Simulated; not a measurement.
**BeGeP2 (II-IV-V2 ordering on zincblende lattice): Wannier inputs, tried as typed**

Which of these Wannier inputs for BeGeP2 (II-IV-V2 ordering on zincblende lattice) end well? Each is run as it stands.

Program: an electronic-structure code. Level of theory: plane waves, PAW; the settings change from run to run, as each input shows. These are calculated values, not measurements.

2 further runs of the same task are left out: 2 that didn't finish.

## (1) The system as given

Symmetry: R3m, No. 160, trigonal system. Conventional cell: a = 3.676 Å, b = 3.676 Å, c = 17.946 Å, α = 90.00°, β = 90.00°, γ = 120.00°. Be (site symmetry 3m) is surrounded by 4 P at 2.17 to 2.22 Å. Ge (site symmetry 3m) is surrounded by 4 P at 2.26 to 2.36 Å. P (site symmetry 3m) has 3 Be at 2.17 Å and 1 Ge at 2.26 Å as nearest neighbours. P (site symmetry 3m) is surrounded by 1 Be at 2.22 Å and 3 Ge at 2.36 Å.

As a file:

```cif
data_structure
_symmetry_space_group_name_H-M 'P 1'
_symmetry_Int_Tables_number 1
_cell_length_a 6.3472
_cell_length_b 6.3472
_cell_length_c 6.3472
_cell_angle_alpha 33.666
_cell_angle_beta 33.666
_cell_angle_gamma 33.666
_cell_volume 70.01
loop_
_atom_site_label
_atom_site_type_symbol
_atom_site_fract_x
_atom_site_fract_y
_atom_site_fract_z
_atom_site_occupancy
Be1 Be 0.00729 0.00729 0.00729 1
Ge1 Ge 0.49268 0.49268 0.49268 1
P1 P 0.36649 0.36649 0.36649 1
P2 P 0.88354 0.88354 0.88354 1
```

The cell was relaxed beforehand with r2SCAN; those runs aren't shown.

## (2) Try 1

Input file input.yaml:

```yaml
crystal:
  lattice:
    - [1.8380516076, 1.0611995904, 5.9818405445]
    - [-1.8380516076, 1.0611995904, 5.9818405445]
    - [0.0, -2.1223991809, 5.9818405445]
  atoms:
    - { symbol: Be, position: [1.0072921885, 0.0072921885, 0.0072921885] }
    - { symbol: Ge, position: [0.4926761436, 0.4926761436, 0.4926761436] }
    - { symbol: P, position: [0.366489388, 0.366489388, 0.366489388] }
    - { symbol: P, position: [0.8835422799, 0.8835422799, 0.8835422799] }
kpoints:
  mp_grid: { grid: [6, 6, 6] }
  band_path:
    path:
      - [[0.0, 0.0, 0.0], [-0.5, -0.5, -0.5], [-0.5, -0.1876480068001, -0.8123519931999]]
      - [[-0.1876480068001, 0.1876480068001, -0.5], [1.467137482633e-16, 4.06952588812e-17, -0.5], [0.0, 0.0, 0.0], [6.650368815756e-17, 0.3438240034001, -0.3438240034001]]
      - [[-0.3438240034001, 1.071152484099e-17, -0.6561759965999], [-0.5, 1.071152484099e-17, -0.5], [0.0, 0.0, 0.0]]
    npoints: 10
hamiltonian:
  xc: pbe
scf:
  occupations: { method: fermi_dirac, width: 0.02 }
  n_extra_bands: 10
output:
  forces: false
  stress: false
  eigenvalues: true
  wannier:
    kmesh: [6, 6, 6]
    projections:
      - { species: Be, l: s, shell: 2 }
      - { species: P, l: p, shell: 3 }
      - { species: Ge, l: p, shell: 4 }
    minimise: true
    write_hr: true
    conv_tol: 1.0e-08
    max_iter: 3000
    disentanglement: { window: [-2.54, 19.53], frozen_window: [0.46, 8.33] }
```

The run is started by

```sh
> dft run input.yaml --threads 4 --pin off --max-ram 3686MiB --backend cpu --events-out ev --progress --plain --runs-dir out
```

Output, cut to the lines that bear on the results:

```text
Warning: RAYON_NUM_THREADS=4 ignored (pool sized by the plan → 4); use --threads N
[...]
scf.n_extra_bands = 10 over 13 filled bands (N_el = 26.0): the run solves 23 bands
[...]
Pseudopotentials: kind: paw
Pseudopotential: Be, paw, valence charge 2, recommended cutoff 420 eV (normal), Be.paw
Pseudopotential: Ge, paw, valence charge 14, recommended cutoff 420 eV (normal), Ge.paw
Pseudopotential: P, paw, valence charge 5, recommended cutoff 420 eV (normal), P.paw
Functional definition: PBE
[...]
Crystal: 4 atoms, lattice volume = 70.007 Å³
Basis set: ecut = 420 eV, 1399 PW (Γ), FFT grids on a1−a3, a2−a3, a3
Bands: 23, of which v1, the nominal top of the filled ones, is band 13 counted from 1 (12 counted from 0)
Symmetry: 6 space group operations
Space group: R3m (ITA 160), of the structure as read, at distance tolerance 4.1e-5 Å
k-points: 32 of 216 (time reversal used)
[...]
SCF iter   1: F=—  HF=-5899.975389 eV  |F-HF|=—  |Δ(HF+E_count)|=         —  Δρ=1.81e-3  dr2=6.19e-3  ethr=1.77e-3  ⟨swp⟩=7.1  Hψ=4387  notcnv=0  defer=7
[...]
SCF iter   7: F=-5899.972709 eV  HF=-5899.972709 eV  |F-HF|=1.84e-8  |Δ(HF+E_count)|=   2.39e-7  Δρ=4.57e-6  dr2=9.89e-9  ethr=3.85e-10  ⟨swp⟩=9.0  Hψ=3177  notcnv=0
[...]
NSCF: frozen V_eff on 73 k-points
NSCF: frozen V_eff on 34 k-points
WARN: eigensolver did not converge in 9 slots of this pass, the one above among them; of largest residual over every band (k=13): 1 band(s) unlocked (lowest unlocked band 22, counted from 0; max residual 6.08e-3 eV among the unlocked bands, 6.08e-3 eV over every band); of lowest unlocked [...]
the Wannier pass solved 34 of the 216 points of its mesh, and has the states at the others by symmetry: states obtained by the crystal's operations at points that were solved too leave a residual of 1.44e-13 eV (read by the count's bands and the next), within 5.56e-6 eV
NSCF: frozen V_eff on 34 k-points
the Wannier pass solved 34 of the 216 points of its mesh, and has the states at the others by symmetry: states obtained by the crystal's operations at points that were solved too leave a residual of 2.72e-13 eV (read by the count's bands and the next), within 5.56e-6 eV
SCF converged after 7 iterations
Free energy (F): -5899.972709 eV
[...]
E sigma→0 (E₀):  -5899.972519 eV
Entropy (-TS):   -0.000379 eV (-0.095 meV/atom)
Fermi energy:    7.486945 eV
[...]
--- Band table (eV; the first three rows and the last of 32) ---
  k-point 0: bands = ["-17.8279", "-17.8279", "-17.7924", "-17.7691", "-17.7691", "-6.6006", "-3.1851", "-0.3327", "5.4675", "5.4675", "6.9970", "7.4565", "7.4565", "8.0388", "9.9082", "9.9082", "10.5474", "11.7314", "12.1581", "12.1581", "15.1030", "16.8886", "16.8886"]
[...]
Wannier search: line search 1 of at most 3000: gauge-dependent spread (as the search counts it) 4.2366400 Å², largest recent change 5.7e0 Å² and fall left 8.0e-2 Å² against conv_tol 1.0e-8 Å², 0 stops escaped
```

Run time: 8.4 s. Hardware: 4 threads of Arm Neoverse V2, shared host; peak memory 0.45 GiB.

The run ended, but the log doubts its result. The cause: the eigensolver left some bands unconverged. The analysis is set aside.

## (3) Try 2

Edit input.yaml of step 2 so:

```diff
@@ -19,6 +19,6 @@
 hamiltonian:
-  xc: pbe
+  xc: r2scan
 scf:
   occupations: { method: fermi_dirac, width: 0.02 }
-  n_extra_bands: 10
+  n_extra_bands: 16
 output:
@@ -30,5 +30,8 @@
     projections:
+      - { species: P, l: s, shell: 3 }
+      - { species: P, l: p, shell: 3 }
+      - { species: Ge, l: s, shell: 4 }
+      - { species: Ge, l: p, shell: 4 }
       - { species: Be, l: s, shell: 2 }
-      - { species: P, l: p, shell: 3 }
-      - { species: Ge, l: p, shell: 4 }
+      - { species: Be, l: p, shell: 2 }
     minimise: true
@@ -37,2 +40,6 @@
     max_iter: 3000
-    disentanglement: { window: [-2.54, 19.53], frozen_window: [0.46, 8.33] }
+    disentanglement: { window: [-18.65, 23.63], frozen_window: [-0.65, 9.13] }
+  write_density: true
+  write_potential: true
+  elf: true
+  volumetric_format: npy
```

The run is started by

```sh
> dft run input.yaml --threads 4 --pin off --max-ram 3686MiB --backend cpu --events-out ev --progress --plain --runs-dir out
```

Output, cut to the lines that bear on the results:

```text
Warning: RAYON_NUM_THREADS=4 ignored (pool sized by the plan → 4); use --threads N
[...]
Be: the file doesn't list 2p, so it is added from the neutral free atom; the dataset's partial waves leave at most 6.5e-4 of an orbital's norm unspanned inside its sphere
scf.n_extra_bands = 16 over 13 filled bands (N_el = 26.0): the run solves 29 bands
[...]
Pseudopotentials: kind: paw
Pseudopotential: Be, paw, valence charge 2, recommended cutoff 500 eV (meta_gga), Be.paw
Pseudopotential: Ge, paw, valence charge 14, recommended cutoff 500 eV (meta_gga), Ge.paw
Pseudopotential: P, paw, valence charge 5, recommended cutoff 500 eV (meta_gga), P.paw
Functional definition: r2SCAN
[...]
Crystal: 4 atoms, lattice volume = 70.007 Å³
Basis set: ecut = 500 eV, 1779 PW (Γ), FFT grids on a1−a2, a2, −a2+a3, exchange–correlation on 108×192×108 points (64 copies of the dense FFT grid, shifted against one another)
Bands: 29, of which v1, the nominal top of the filled ones, is band 13 counted from 1 (12 counted from 0)
Symmetry: 6 space group operations
[...]
WARN: eigensolver did not converge in 2 slots of this pass, the one above among them; of largest residual over every band (k=30): 1 band(s) unlocked (lowest unlocked band 28, counted from 0; max residual 1.09e-3 eV among the unlocked bands, 1.09e-3 eV over every band); of lowest unlocked [...]
the Wannier pass solved 34 of the 216 points of its mesh, and has the states at the others by symmetry: states obtained by the crystal's operations at points that were solved too leave a residual of 3.52e-13 eV (read by the count's bands and the next), within 5.56e-6 eV
NSCF: frozen V_eff on 34 k-points
the Wannier pass solved 34 of the 216 points of its mesh, and has the states at the others by symmetry: states obtained by the crystal's operations at points that were solved too leave a residual of 4.97e-13 eV (read by the count's bands and the next), within 5.56e-6 eV
SCF converged after 7 iterations
Free energy (F): -5915.624209 eV
[...]
E sigma→0 (E₀):  -5915.624206 eV
Entropy (-TS):   -0.000007 eV (-0.002 meV/atom)
Fermi energy:    7.486403 eV
[...]
--- Band table (eV; the first three rows and the last of 32) ---
[...]
Wannier search: line search 1 of at most 3000: gauge-dependent spread (as the search counts it) 10.1415520 Å², largest recent change 6.0e0 Å² and fall left 3.3e-2 Å² against conv_tol 1.0e-8 Å², 0 stops escaped
```

Wall time 19 s (4 threads of Arm Neoverse V2, shared host); peak memory 0.72 GiB.

The run ended, but the log doubts its result. The cause: the eigensolver left some bands unconverged. The analysis is set aside.

## (4) Summary

```tsv
try	settings	ended	fault	time
1	PBE, 10 functions, 6×6×6, window -2.54 to 19.53 eV, frozen 0.46 to 8.33 eV	ended with warnings	the eigensolver left some bands unconverged	8.4 s
2	r2SCAN, 16 functions, 6×6×6, window -18.65 to 23.63 eV, frozen -0.65 to 9.13 eV	ended with warnings	the eigensolver left some bands unconverged	19 s
```

In words: 2 ended with warnings. No run passed without a fault or warning, so no result is quoted.
